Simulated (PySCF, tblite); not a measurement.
# C2H8AlNO4, a small molecule taken as a stand-in for a surface group (C site with back bonds O[Al](O)O, N, OC): NMR shifts, core binding energies and electronic excitations

Wanted: the NMR shifts, core binding energies and electronic excitations for `COC(N)[O][Al]([OH])[OH]`.

Programs: tblite 0.8.0 and PySCF 2.14.0. All values are calculated, for the isolated system unless a continuum is named. Atoms count from 0, parts from 1.

### 1 The system as given

16 atoms, charge 0, multiplicity 1; geometry: distance geometry start.

### 2 Geometry optimisation with GFN2-xTB

The job: settings as JSON, then the geometry in Å.

```
{"job": {"kind": "relax", "xc": "GFN2-xTB", "basis": "xTB"}, "charge": 0, "multiplicity": 1}
C      0.166034    -1.207142     0.053942
O     -1.154756    -0.992085     0.361825
Al    -2.636682    -1.377996    -0.679958
O     -3.032948    -0.160242    -2.047131
O     -2.853961    -3.209338    -1.111673
N      0.238999    -1.751291    -1.294115
O      0.862989    -0.029863     0.087603
C      0.658609     1.066354    -0.756224
H      0.560957    -1.890536     0.692854
H     -2.436893     0.499024    -2.390065
H     -2.393979    -3.943664    -0.711048
H      1.031651    -2.342351    -1.500232
H     -0.076625    -1.131191    -2.042539
H      0.008767     1.727976    -0.349945
H      0.268792     0.708968    -1.641760
H      1.567654     1.514970    -0.937541
```

Level: GFN2-xTB geometry optimisation, gas phase.

Started as:

```bash
OMP_NUM_THREADS=1 python cluster_run.py task.json out
```

One launch serves the whole session: the jobs run in the order shown.

Log:

```text
step      E/eV     max force
  0    -780.98231    5.084
  1    -781.94643    2.939
  2    -782.46764    2.130
  3    -782.83737    1.549
  4    -782.97635    1.154
  5    -783.09184    0.726
  6    -783.12591    0.644
  7    -783.16133    0.570
  8    -783.18559    0.547
  9    -783.21231    0.557
 10    -783.23843    0.526
 11    -783.27351    0.472
 12    -783.31284    0.601
 13    -783.36147    0.732
 14    -783.40678    0.712
 15    -783.44509    0.438
 16    -783.39008    2.544
 17    -783.48339    0.381
 18    -783.49546    0.296
 19    -783.50865    0.577
 20    -783.51545    0.223
 21    -783.52566    0.217
 22    -783.53857    0.341
 23    -783.54967    0.244
 24    -783.55693    0.280
 25    -783.56759    0.273
 26    -783.57746    0.343
 27    -783.58430    0.213
 28    -783.59217    0.202
 29    -783.60235    0.257
 30    -783.61152    0.246
 31    -783.62153    0.271
 32    -783.62994    0.257
 33    -783.63760    0.198
 34    -783.64410    0.237
 35    -783.64981    0.193
 36    -783.64987    0.507
 37    -783.65563    0.172
 38    -783.65742    0.127
 39    -783.66218    0.156
 40    -783.66468    0.171
 41    -783.66869    0.145
 42    -783.67095    0.114
 43    -783.67329    0.112
 44    -783.67564    0.132
 45    -783.67814    0.162
 46    -783.67967    0.125
 47    -783.68065    0.075
 48    -783.68139    0.062
 49    -783.68237    0.073
 50    -783.68293    0.079
 51    -783.68357    0.079
 52    -783.68419    0.063
 53    -783.68489    0.069
 54    -783.68544    0.052
 55    -783.68576    0.046
 56    -783.68598    0.039
 57    -783.68623    0.041
 58    -783.68654    0.051
 59    -783.68685    0.044
 60    -783.68713    0.038
 61    -783.68742    0.044
 62    -783.68778    0.047
 63    -783.68826    0.058
 64    -783.68875    0.061
 65    -783.68931    0.064
 66    -783.68981    0.078
 67    -783.69042    0.077
 68    -783.69091    0.061
 69    -783.69148    0.060
 70    -783.69182    0.049
 71    -783.69247    0.061
 72    -783.69301    0.089
 73    -783.69371    0.090
 74    -783.69430    0.091
 75    -783.69494    0.065
 76    -783.69540    0.075
 77    -783.69589    0.048
 78    -783.69625    0.053
 79    -783.69669    0.046
 80    -783.69699    0.046
 81    -783.69729    0.069
 82    -783.69753    0.036
 83    -783.69781    0.061
 84    -783.69810    0.050
 85    -783.69843    0.056
 86    -783.69881    0.046
 87    -783.69908    0.034
 88    -783.69927    0.037
 89    -783.69942    0.039
 90    -783.69962    0.055
 91    -783.69983    0.048
 92    -783.70003    0.049
 93    -783.70022    0.038
 94    -783.70046    0.033
 95    -783.70071    0.042
 96    -783.70096    0.046
 97    -783.70114    0.028
 98    -783.70131    0.050
 99    -783.70146    0.035
100    -783.70161    0.024
101    -783.70170    0.026
102    -783.70179    0.028
103    -783.70196    0.040
104    -783.70226    0.058
105    -783.70268    0.062
106    -783.70313    0.049
107    -783.70353    0.047
108    -783.70390    0.069
109    -783.70430    0.084
110    -783.70470    0.075
111    -783.70492    0.053
112    -783.70510    0.051
113    -783.70523    0.036
114    -783.70547    0.025
115    -783.70558    0.023
116    -783.70568    0.017
117    -783.70573    0.019
118    -783.70577    0.013
119    -783.70581    0.015
120    -783.70584    0.016
121    -783.70586    0.014
122    -783.70589    0.015
123    -783.70594    0.019
124    -783.70602    0.031
125    -783.70615    0.036
126    -783.70628    0.033
127    -783.70639    0.028
128    -783.70647    0.026
129    -783.70653    0.021
130    -783.70659    0.021
131    -783.70664    0.017
132    -783.70670    0.015
133    -783.70674    0.017
134    -783.70677    0.014
135    -783.70680    0.012
136    -783.70683    0.013
137    -783.70685    0.009
138    -783.70687    0.009
139    -783.70688    0.010
140    -783.70690    0.010
141    -783.70691    0.012
142    -783.70693    0.012
143    -783.70695    0.012
144    -783.70698    0.013
145    -783.70700    0.011
146    -783.70703    0.018
147    -783.70706    0.021
148    -783.70710    0.019
149    -783.70713    0.014
150    -783.70717    0.019
151    -783.70721    0.022
152    -783.70723    0.015
153    -783.70726    0.011
154    -783.70728    0.012
155    -783.70730    0.017
156    -783.70734    0.020
157    -783.70738    0.016
158    -783.70741    0.013
159    -783.70744    0.014
160    -783.70747    0.016
161    -783.70751    0.014
162    -783.70754    0.013
163    -783.70757    0.012
164    -783.70759    0.009
165    -783.70760    0.009
166    -783.70762    0.009
167    -783.70762    0.007
```

Hardware: 1 thread of AMD EPYC 7R43, shared host.

Along the way:

```
step  energy from step 0 (eV)  largest force (eV/Å)
   0                   0.0000                5.0837
   7                  -2.1790                0.5698
  14                  -2.4245                0.7122
  21                  -2.5434                0.2170
  28                  -2.6099                0.2019
  35                  -2.6675                0.1933
  42                  -2.6886                0.1142
  49                  -2.7001                0.0727
  56                  -2.7037                0.0392
  63                  -2.7060                0.0588
  70                  -2.7095                0.0493
  77                  -2.7136                0.0484
  84                  -2.7158                0.0502
  91                  -2.7175                0.0478
  98                  -2.7190                0.0498
 105                  -2.7204                0.0623
 112                  -2.7228                0.0518
 119                  -2.7235                0.0152
 126                  -2.7240                0.0339
 133                  -2.7244                0.0169
 140                  -2.7246                0.0102
 147                  -2.7247                0.0209
 154                  -2.7250                0.0122
 161                  -2.7252                0.0143
 167                  -2.7253                0.0075
```

Close pairs (by a distance rule), those that changed most:

```
  bond  before (Å)  after (Å)  change (Å)
Al2–N5       2.964      2.091      -0.874
C0–Al2       2.902      2.389      -0.513
Al2–O4       1.894      1.656      -0.238
Al2–O3       1.873      1.654      -0.220
 C0–H8       1.015      1.103      +0.088
O1–Al2       1.852      1.767      -0.085
C7–H13       1.012      1.092      +0.080
C7–H14       1.031      1.095      +0.064
```

Bonds that formed: Al2–N5.

### 3 Geometry optimisation at PBE0-D3(BJ)/def2-SVP

The job: settings as JSON, then the geometry in Å.

```
{"job": {"xc": "PBE0", "basis": "def2-SVP", "d3": "d3bj", "grid": 2, "kind": "geom", "shake": 0.01}, "charge": 0, "multiplicity": 1}
C      0.868484    -0.394785     0.845687
O     -0.387565    -0.119420     1.315138
Al    -1.364882    -0.658157    -0.071190
O     -2.007577     0.444464    -1.088124
O     -1.873652    -2.224776     0.083586
N      0.658543    -1.051125    -0.491571
O      1.670523     0.741782     0.667397
C      1.031847     1.904875     0.150079
H      1.423109    -1.018832     1.535285
H     -2.154185     1.321064    -1.394089
H     -2.582499    -2.833501    -0.045377
H      0.842144    -2.050665    -0.391697
H      1.279836    -0.670495    -1.190466
H      0.233179     2.252911     0.856304
H      0.551205     1.685437    -0.817006
H      1.800037     2.659907     0.058189
```

Log:

```text
step   0  E = -678.29001506  max force = 0.033149
step   1  E = -678.30065222  max force = 0.007542
step   2  E = -678.30111836  max force = 0.004287
step   3  E = -678.30149731  max force = 0.003777
step   4  E = -678.30182569  max force = 0.004061
step   5  E = -678.30193164  max force = 0.001813
step   6  E = -678.30198254  max force = 0.000980
step   7  E = -678.30200767  max force = 0.000926
step   8  E = -678.30203630  max force = 0.000919
step   9  E = -678.30205734  max force = 0.000861
step  10  E = -678.30207030  max force = 0.000632
step  11  E = -678.30207654  max force = 0.000540
step  12  E = -678.30207954  max force = 0.000281
optimisation converged
```

It took 3 min on 1 thread of AMD EPYC 7R43, shared host; peak memory 0.78 GiB.

Step by step:

```
step  energy from step 0 (eV)  largest force component (eV/Å)
   0                   0.0000                          1.7046
   1                  -0.2895                          0.3878
   2                  -0.3021                          0.2204
   3                  -0.3124                          0.1942
   4                  -0.3214                          0.2088
   5                  -0.3243                          0.0932
   6                  -0.3257                          0.0504
   7                  -0.3263                          0.0476
   8                  -0.3271                          0.0473
   9                  -0.3277                          0.0443
  10                  -0.3280                          0.0325
  11                  -0.3282                          0.0278
  12                  -0.3283                          0.0144
```

Distances of close pairs at the start and the end, largest changes first:

```
  bond  before (Å)  after (Å)  change (Å)
Al2–N5       2.104      2.010      -0.093
Al2–O3       1.632      1.715      +0.084
Al2–O4       1.654      1.708      +0.053
 C0–N5       1.504      1.531      +0.027
 C0–H8       1.083      1.106      +0.023
C7–H13       1.121      1.100      -0.021
 C0–O1       1.369      1.349      -0.020
O1–Al2       1.780      1.799      +0.019
```

The end geometry stands in the next job.

```
                         at the end point                value
  point group (found at 0.08 Å tolerance)                   C1
rotational constants (GHz, main isotopes)  2.994, 1.266, 1.062
                        dipole moment (D)                 2.45
```

### 4 Nuclear shieldings: PBE0/pcSseg-1

The job: settings as JSON, then the geometry in Å.

```
{"job": {"kind": "nmr", "xc": "PBE0", "basis": "pcSseg-1"}, "charge": 0, "multiplicity": 1}
C      0.841699    -0.343989     0.898349
O     -0.427714    -0.050030     1.248167
Al    -1.276430    -0.756963    -0.171693
O     -1.936067     0.339955    -1.313719
O     -1.989974    -2.295048     0.030839
N      0.684355    -1.136103    -0.402676
O      1.670384     0.741149     0.674324
C      1.054127     1.901219     0.164471
H      1.374129    -0.978316     1.631954
H     -2.036974     1.274511    -1.130325
H     -2.874346    -2.514192    -0.261666
H      0.928691    -2.120395    -0.290222
H      1.259493    -0.747189    -1.149699
H      0.297560     2.293123     0.860951
H      0.567643     1.730074    -0.814061
H      1.852833     2.642131     0.033234
```

Method: GIAO PBE0/pcSseg-1 NMR shielding, non-relativistic, gas phase.

Log:

```text
coarse grid: 14168 points
cycle   1  E = -678.2281412340  dE =  1.154e+00  |g| = 1.368e+00  |ddm| = 3.554e+00
cycle   2  E = -677.7845546927  dE =  4.436e-01  |g| = 2.071e+00  |ddm| = 2.396e+00
cycle   3  E = -678.5592199699  dE = -7.747e-01  |g| = 1.264e-01  |ddm| = 1.619e+00
cycle   4  E = -678.5613435182  dE = -2.124e-03  |g| = 7.391e-02  |ddm| = 1.238e-01
cycle   5  E = -678.5623431328  dE = -9.996e-04  |g| = 1.233e-02  |ddm| = 4.886e-02
cycle   6  E = -678.5623665168  dE = -2.338e-05  |g| = 5.660e-03  |ddm| = 1.192e-02
cycle   7  E = -678.5623719806  dE = -5.464e-06  |g| = 1.087e-03  |ddm| = 4.302e-03
final grid: 133112 points
cycle   8  E = -678.6462587025  dE = -3.810e-05  |g| = 1.394e-02  |ddm| = 2.375e-02
cycle   9  E = -678.6462194924  dE =  3.921e-05  |g| = 2.051e-02  |ddm| = 1.941e-02
cycle  10  E = -678.6462926817  dE = -7.319e-05  |g| = 1.002e-03  |ddm| = 1.200e-02
cycle  11  E = -678.6462928997  dE = -2.180e-07  |g| = 2.320e-04  |ddm| = 9.101e-04
cycle  12  E = -678.6462929111  dE = -1.143e-08  |g| = 6.252e-05  |ddm| = 1.980e-04
cycle  13  E = -678.6462929117  dE = -5.675e-10  |g| = 2.992e-05  |ddm| = 6.017e-05
converged SCF energy = -678.6462929117

GIAO shielding tensors (ppm)
atom      isotropic    diamagn.    paramagn.     s11        s22        s33       span
  0 C       84.349     241.044    -156.695     62.165     83.686    107.196     45.031
  1 O      197.056     397.711    -200.655    143.829    172.962    274.376    130.547
  2 Al     492.080     795.978    -303.898    424.643    486.487    565.109    140.466
  3 O      313.235     390.484     -77.249    289.342    304.530    345.833     56.492
  4 O      321.916     387.932     -66.016    300.773    305.998    358.975     58.202
  5 N      174.539     326.811    -152.273    102.952    182.072    238.592    135.640
  6 O      254.787     395.079    -140.292    188.926    240.205    335.228    146.303
  7 C      137.879     246.003    -108.124    114.103    122.063    177.472     63.369
  8 H       25.249      28.406      -3.157     21.420     23.797     30.530      9.110
  9 H       30.646      32.621      -1.975     22.898     25.398     43.643     20.744
 10 H       30.356      30.387      -0.030     21.921     23.851     45.298     23.377
 11 H       27.922      31.747      -3.825     23.039     25.373     35.355     12.316
 12 H       28.835      33.291      -4.456     23.541     26.720     36.243     12.701
 13 H       27.491      29.819      -2.328     23.846     25.722     32.906      9.060
 14 H       28.297      31.975      -3.678     23.680     28.162     33.048      9.368
 15 H       28.025      28.145      -0.121     23.889     26.148     34.038     10.149
```

It took 23 s on 1 thread of AMD EPYC 7R43, shared host; peak memory 0.87 GiB.

The references, computed at this level on geometries of the same kind, shield at (ppm): ¹H TMS 31.27, ¹³C TMS 184.4, ¹⁵N NH3 265.7, ¹⁷O H2O 334.6, ²⁷Al AlH4- 489.3. Their shielding less the atom's gives the shift. The references are single molecules in the gas phase, so shifts against H2O, NH3, PH3, H3PO4 or CFCl3 are not on the usual liquid scales and can be off by tens of ppm. Shifts against hydride references such as AlH4− lie on their own scale.

```
atoms                             environment  σ (ppm)  δ (ppm)
   C0              carbon bonded to N, 2 O, H     84.3    100.1
   C7                 carbon bonded to O, 3 H    137.9     46.5
   H8   hydrogen on a carbon bonded to N, 2 O    25.25     6.02
  H13        hydrogen on a carbon bonded to O    27.49     3.78
  H11  hydrogen on a nitrogen bonded to C, Al    27.92     3.34
  H15        hydrogen on a carbon bonded to O    28.02     3.24
  H14        hydrogen on a carbon bonded to O    28.30     2.97
  H12  hydrogen on a nitrogen bonded to C, Al    28.83     2.43
  H10      hydrogen on an oxygen bonded to Al    30.36     0.91
   H9      hydrogen on an oxygen bonded to Al    30.65     0.62
   O1                  oxygen bonded to C, Al    197.1    137.5
   O6                    oxygen bonded to 2 C    254.8     79.8
   O3                  oxygen bonded to Al, H    313.2     21.3
   O4                  oxygen bonded to Al, H    321.9     12.6
  Al2              aluminium bonded to N, 3 O    492.1     -2.8
   N5           nitrogen bonded to C, Al, 2 H    174.5     91.1
```

The run also stored atomic charges by several schemes (e):

```
atoms  Mulliken    IAO  Hirshfeld  ESP fit
   C0      0.54   0.37       0.15     0.62
   O1     -0.66  -0.67      -0.31    -0.66
  Al2      1.15   1.28       0.56     1.26
   O3     -0.67  -0.84      -0.41    -0.91
   O4     -0.67  -0.84      -0.42    -0.91
   N5     -0.56  -0.56      -0.15    -0.75
   O6     -0.50  -0.40      -0.15    -0.48
   C7     -0.05  -0.21      -0.04     0.07
```

Mayer bond orders: C0–O1 1.09, O1–Al2 0.71, Al2–O3 0.94, Al2–O4 0.96, C0–N5 0.81, C0–O6 1.00, O6–C7 0.90, Al2–N5 0.41.

Ring of atoms C0, O1, Al2, N5: NICS(0) -6.9, NICS(1) -2.7, NICS(1)zz -2.3 ppm (means of both faces).

[end of part 1 of 2]
